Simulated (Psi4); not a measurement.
# BaS (SMILES [S][Ba]) at wB97M-V/def2-TZVP (core potential)

What is the vertical singlet–triplet gap of BaS at wB97M-V/def2-TZVP (core potential)? 

The calculation is run with Psi4 1.11.

2 further runs of the same task are left out: 1 that didn't finish, 1 set aside as unsound or not needed.

### 1 Starting point

BaS: 2 atoms, total charge 0, spin state singlet. SMILES: `[S][Ba]`. Geometry: the measured bond length.

Bond lengths: S1–Ba2 2.507 Å.

### 2 A single-point energy at wB97M-V/def2-TZVP (core potential)

The input, calc.dat:

```
memory 1.6 GB

molecule {
  S      0.000000     0.000000     0.000000
  Ba     0.000000     0.000000     2.507400
  units angstrom
  symmetry c1
  no_reorient
  no_com
}

set globals {
  basis                def2-TZVP
  puream               true
  e_convergence        1e-09
  d_convergence        1e-08
  scf_type             pk
  dft_radial_points    99
  dft_spherical_points 590
}

e_tot, wfn = energy("wb97m-v", return_wfn=True)
```

Command:

```console
psi4 -n 1 calc.dat calc.out
```

calc.out:

```text
[...]
    !!!  WARNING: ECP capability is in beta. Please check occupations closely.  !!!
[...]
  Running in c1 symmetry.
[...]
  Nuclear repulsion =   33.767390008454967
[...]
  Multiplicity = 1
[...]
  Nalpha       = 13
  Nbeta        = 13
[...]
    Number of basis functions: 77
[...]
   @RKS iter   1:  -423.34027790981969   -6.45040e-02   8.72734e-03 DIIS/ADIIS
[...]
   @RKS iter  14:  -423.62586864979403   -2.89901e-12   3.29631e-09 DIIS
[...]
    Orbital Energies [Eh]
    ---------------------
    Doubly Occupied:
       1A    -89.034734     2A     -7.964420     3A     -5.870941
       4A     -5.870941     5A     -5.870034     6A     -1.407268
       7A     -0.820319     8A     -0.802738     9A     -0.802738
      10A     -0.617632    11A     -0.243601    12A     -0.243601
      13A     -0.237992
[...]
  @RKS Final Energy:  -423.62586864979403
   => Energetics <=
    Nuclear Repulsion Energy =             33.7673900084549672
    One-Electron Energy =                -661.6947641295082576
    Two-Electron Energy =                 226.0313790807541352
    DFT Exchange-Correlation Energy =     -21.8337794540378347
    Empirical Dispersion Energy =           0.0000000000000000
    VV10 Nonlocal Energy =                  0.1039058445429921
    Total Energy =                       -423.6258686497939721
[...]
 Multipole Moments:
 ------------------------------------------------------------------------------------
     Multipole            Electronic (a.u.)      Nuclear  (a.u.)        Total (a.u.)
 ------------------------------------------------------------------------------------
 L = 1.  Multiply by 2.5417464519 to convert [e a0] to [Debye]
 Dipole X            :          0.0000000            0.0000000            0.0000000
 Dipole Y            :         -0.0000000            0.0000000           -0.0000000
 Dipole Z            :        -42.8096822           47.3829929            4.5733106
 Magnitude           :                                                    4.5733106
[...]
```

Run time: 38 s. Hardware: 1 thread of Intel Xeon Platinum 8259CL at 2.50GHz (Skylake/Cascade Lake), shared host; peak memory 0.84 GiB.

### 3 The triplet at the same level

The input, run.py:

```python
import psi4

psi4.set_memory(1600000000)
psi4.set_num_threads(1)
psi4.core.set_output_file('bas.out', False)

m = psi4.geometry("""
0 3
S      0.000000     0.000000     0.000000
Ba     0.000000     0.000000     2.507400
units angstrom
symmetry c1
no_reorient
no_com
""")

options = {'basis': 'def2-TZVP', 'reference': 'uks', 'puream': True, 'e_convergence': 1e-09, 'd_convergence': 1e-08, 'scf_type': 'pk', 'dft_radial_points': 99, 'dft_spherical_points': 590, 'maxiter': 100}
psi4.set_options(options)

energy_value, wavefunction = psi4.energy("wb97m-v", return_wfn=True)
print('E =', round(energy_value, 9))
```

Command:

```console
python run.py
```

bas.out:

```text
[...]
    !!!  WARNING: ECP capability is in beta. Please check occupations closely.  !!!
[...]
  Running in c1 symmetry.
[...]
  Nuclear repulsion =   33.767390008454967
[...]
  Multiplicity = 3
[...]
  Nalpha       = 14
  Nbeta        = 12
[...]
    Number of basis functions: 77
[...]
   @UKS iter   1:  -423.45690284032344   -1.81129e-01   5.84199e-03 ADIIS/DIIS
[...]
   @UKS iter  13:  -423.56199839303116   -1.91562e-11   9.50787e-09 DIIS
[...]
   @S^2 Observed:                2.003208989E+00
[...]
    Orbital Energies [Eh]
    ---------------------
    Alpha Occupied:
       1A    -89.155519     2A     -8.085010     3A     -6.004044
       4A     -5.987454     5A     -5.987454     6A     -1.449413
       7A     -0.887797     8A     -0.836495     9A     -0.836495
      10A     -0.728818    11A     -0.367819    12A     -0.344153
      13A     -0.344153    14A     -0.174726
    Alpha Virtual:
      15A     -0.001267    16A     -0.001267    17A      0.007501
      18A      0.031387    19A      0.031388    20A      0.050578
      21A      0.051998    22A      0.051998    23A      0.062638
      24A      0.088665    25A      0.088665    26A      0.118416
[...]
  @UKS Final Energy:  -423.56199839303116
   => Energetics <=
    Nuclear Repulsion Energy =             33.7673900084549672
    One-Electron Energy =                -659.5044995885243679
    Two-Electron Energy =                 223.8220632196025974
    DFT Exchange-Correlation Energy =     -21.7502400033193233
    Empirical Dispersion Energy =           0.0000000000000000
    VV10 Nonlocal Energy =                  0.1032879707549558
    Total Energy =                       -423.5619983930312173
[...]
 Multipole Moments:
 ------------------------------------------------------------------------------------
     Multipole            Electronic (a.u.)      Nuclear  (a.u.)        Total (a.u.)
 ------------------------------------------------------------------------------------
 L = 1.  Multiply by 2.5417464519 to convert [e a0] to [Debye]
 Dipole X            :          0.0000000            0.0000000            0.0000000
 Dipole Y            :         -0.0000003            0.0000000           -0.0000003
 Dipole Z            :        -46.0436710           47.3829929            1.3393218
 Magnitude           :                                                    1.3393218
[...]
```

The script printed:

```text
E = -423.561998393
```

It took 45 s on 1 thread of Intel Xeon Platinum 8259CL at 2.50GHz (Skylake/Cascade Lake), shared host; peak memory 0.84 GiB.

### 4 What came out

At wB97M-V/def2-TZVP (core potential):

| quantity | value |
| --- | --- |
| singlet: total energy | -423.62587 Eh |
| singlet: dipole moment | 11.62 D |
| singlet: HOMO energy | -6.48 eV |
| singlet: LUMO energy | -0.99 eV |
| singlet: HOMO–LUMO gap | 5.49 eV |
| triplet: total energy | -423.56200 Eh |
| triplet: dipole moment | 3.40 D |
| triplet: HOMO energy (highest over α and β) | -4.75 eV |
| triplet: LUMO energy (lowest over α and β) | -2.03 eV |
| triplet: ⟨S²⟩ | 2.003 |
| vertical energy of the triplet above the singlet | 1.738 eV |

At this shape the triplet lies 1.74 eV (168 kJ/mol) above the singlet.
